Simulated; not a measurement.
Geometry optimisation, DFT PBE, scalar-relativistic, plane waves, PAW.

Input file:

```yaml
crystal:
  lattice:
    - [5.951011, 0.0, 0.0]
    - [2.975505, 5.153726, 0.0]
    - [0.0, 0.0, 18.073725]
  atoms:
    - { symbol: Mg, position: [0.0, 0.0, 0.05532894] }
    - { symbol: O, position: [0.33333333, 0.8333334, 0.12253949] }
    - { symbol: Mg, position: [1.0e-08, 0.50000004, 0.05532894] }
    - { symbol: O, position: [0.33333332, 0.33333336, 0.12253949] }
    - { symbol: Mg, position: [0.49999997, 0.0, 0.05532894] }
    - { symbol: O, position: [0.8333333, 0.8333334, 0.12253949] }
    - { symbol: Mg, position: [0.49999998, 0.50000004, 0.05532894] }
    - { symbol: O, position: [0.83333329, 0.33333336, 0.12253949] }
    - { symbol: Mg, position: [0.66666664, 0.66666672, 0.18975003] }
    - { symbol: O, position: [0.99999995, 0.50000004, 0.25696058] }
    - { symbol: Mg, position: [0.66666663, 0.16666668, 0.18975003] }
    - { symbol: O, position: [0.99999994, 0.0, 0.25696058] }
    - { symbol: Mg, position: [0.16666667, 0.66666672, 0.18975003] }
    - { symbol: O, position: [0.49999998, 0.50000004, 0.25696058] }
    - { symbol: Mg, position: [0.16666666, 0.16666668, 0.18975003] }
    - { symbol: O, position: [0.49999997, 0.0, 0.25696058] }
    - { symbol: Mg, position: [0.33333332, 0.33333336, 0.32417113] }
    - { symbol: O, position: [0.66666663, 0.16666668, 0.39138168] }
    - { symbol: Mg, position: [0.33333333, 0.8333334, 0.32417113] }
    - { symbol: O, position: [0.66666664, 0.66666672, 0.39138168] }
    - { symbol: Mg, position: [0.83333329, 0.33333336, 0.32417113] }
    - { symbol: O, position: [0.16666666, 0.16666668, 0.39138168] }
    - { symbol: Mg, position: [0.8333333, 0.8333334, 0.32417113] }
    - { symbol: O, position: [0.16666667, 0.66666672, 0.39138168] }
    - { symbol: Cl, position: [0.55555554, 0.88888896, 0.46220272] }
    - { symbol: Cl, position: [0.11111113, 1.27777788, 0.48046127] }
basis:
  ecutwfc: 420.0
kpoints:
  mp_grid: { grid: [3, 3, 1] }
hamiltonian:
  xc: pbe
  pseudopotentials: { kind: paw, paw: { folder: soft_1 } }
scf:
  occupations: { method: fermi_dirac, width: 0.02 }
  lower_state_search: "off"
relax:
  f_tol: 0.03
  max_steps: 60
  adjacent_minimum: "off"
  constraints: [{ sites: [0, 1, 2, 3, 4, 5, 6, 7] }]
```

Run as:

```bash
$ dft run input.yaml --threads 4 --pin off --max-ram 10240MiB --backend cpu --events-out ev --progress --plain --runs-dir out
```

Where does it end, and by what steps?

The run converged. Limits of this set-up: coarse k mesh, thin slab, slab without dipole correction, no dispersion correction for a molecule that may bind weakly. After 8 steps the energy has fallen by 2.709 eV; Cl25 moved furthest, 1.24 Å.

```tsv
step	energy less start (eV)	largest force component (eV/Å)	accepted
0	0.0000	2.611	yes
1	-1.0104	1.864	yes
2	-2.0246	1.254	yes
3	-2.3334	0.850	yes
4	-2.5086	0.712	yes
5	-2.6371	0.397	yes
6	-2.6964	0.135	yes
7	-2.7079	0.054	yes
8	-2.7092	0.017	yes
```

```xyz
26
Lattice="5.9510 0.0000 0.0000 2.9755 5.1537 0.0000 0.0000 0.0000 18.0737" Properties=species:S:1:pos:R:3
Mg 0.000 0.000 1.000
O 4.463 4.295 2.215
Mg 1.488 2.577 1.000
O 2.976 1.718 2.215
Mg 2.976 0.000 1.000
O 7.439 4.295 2.215
Mg 4.463 2.577 1.000
O 5.951 1.718 2.215
Mg 5.959 3.441 3.578
O 7.412 2.562 4.696
Mg 4.453 0.854 3.607
O 5.974 0.014 4.639
Mg 2.965 3.431 3.607
O 4.486 2.591 4.640
Mg 1.496 0.864 3.578
O 2.949 -0.015 4.696
Mg 3.049 1.762 6.160
O 4.521 0.893 7.029
Mg 4.429 4.276 6.013
O 5.965 3.445 7.100
Mg 5.916 1.699 6.013
O 1.502 0.868 7.099
Mg 7.511 4.338 6.159
O 3.033 3.470 7.029
Cl 5.893 3.405 8.743
Cl 4.402 5.980 8.742
```

Time of the run: 77 s on 4 threads of Intel(R) Xeon(R) Platinum 8259CL CPU @ 2.50GHz (Skylake/Cascade Lake) (shared host), peak memory 1.6 GiB.
